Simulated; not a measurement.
A first try at energies of removing a hydrogen of C2H6AlCl, SMILES [CH3][Al]([CH3])[Cl], using the DFT code, driven from Python.

The script reads `c2h6alcl.xyz`:
```text
10

C    -0.52691    1.37951   -1.00626
Al   -0.27206   -0.48451   -0.34654
C     0.75247   -0.96220    1.29428
Cl   -1.10696   -2.00936   -1.41055
H    -1.13136    1.41022   -1.91919
H    -1.02415    2.01607   -0.26960
H     0.42330    1.87046   -1.23384
H     0.12974   -1.49699    2.01917
H     1.16705   -0.09140    1.80558
H     1.58888   -1.63181    1.06696
```

The script, `run_bde.py`:
```python
"""X-H bond energies of C2H6AlCl without relaxation."""

import dft as az


def energy_of(molecule, charge=0, unpaired=0):
    calc = (
        molecule.calculation()
        .basis(gaussian="def2-SVPD")
        .functional("pbe")
        .kpoints(2, 2, 2)
    )
    if charge:
        calc = calc.charge(charge)
    if unpaired:
        calc = calc.spin("collinear", total=unpaired)
    return calc.run(threads=1).report["free_energy_ev"]

def without(molecule, index):
    rest = az.Crystal.molecule()
    for i, site in enumerate(molecule.cartesian_sites):
        if i != index:
            rest = rest.atom(site.symbol, site.position_ang)
    return rest


def main() -> None:
    system = az.Crystal.molecule_from_extxyz("c2h6alcl.xyz")

    whole = energy_of(system, 0)
    hydrogen = energy_of(az.Crystal.molecule().atom("H", (0, 0, 0)), 0, 1)
    print(f"E(molecule) = {whole:.5f} eV, E(H) = {hydrogen:.5f} eV")
    for index in [9]:
        radical = energy_of(without(system, index), 0, 1)
        print(f"H{index}: homolysis {96.485332 * (radical + hydrogen - whole):.1f} kJ/mol")


if __name__ == "__main__":
    main()
```

```console
$ python run_bde.py
Traceback (most recent call last):
  File "run_bde.py", line 39, in <module>
    main()
    ~~~~^^
  File "run_bde.py", line 30, in main
    whole = energy_of(system, 0)
  File "run_bde.py", line 17, in energy_of
    return calc.run(threads=1).report["free_energy_ev"]
           ~~~~~~~~^^^^^^^^^^^
  ...
dft.RefusalError: invalid value for `basis.gaussian`: such a run doesn't read kpoints; remove what it names
```
(Library frames cut from the traceback.)

Find the fault and give the corrected script.

The fault: a molecule in a Gaussian basis takes no k-points. Mended:

```diff
--- before
+++ after
@@ -10,3 +10,2 @@
         .functional("pbe")
-        .kpoints(2, 2, 2)
     )
```

After the fix:

```console
$ python run_bde.py
E(molecule) = -21274.42825 eV, E(H) = -13.56840 eV
H9: homolysis 464.4 kJ/mol
```

Caveats:
- Total energies depend on the basis set; only differences at equal settings carry meaning.
- The geometry is a force-field or estimated start, not a minimum of this method, and the basis set is short of its limit. All parts are taken at fixed geometry, without zero-point energy.
- Hardware and time: 13 s on 1 thread of Arm Neoverse V1 (shared host), peak memory 0.25 GiB.
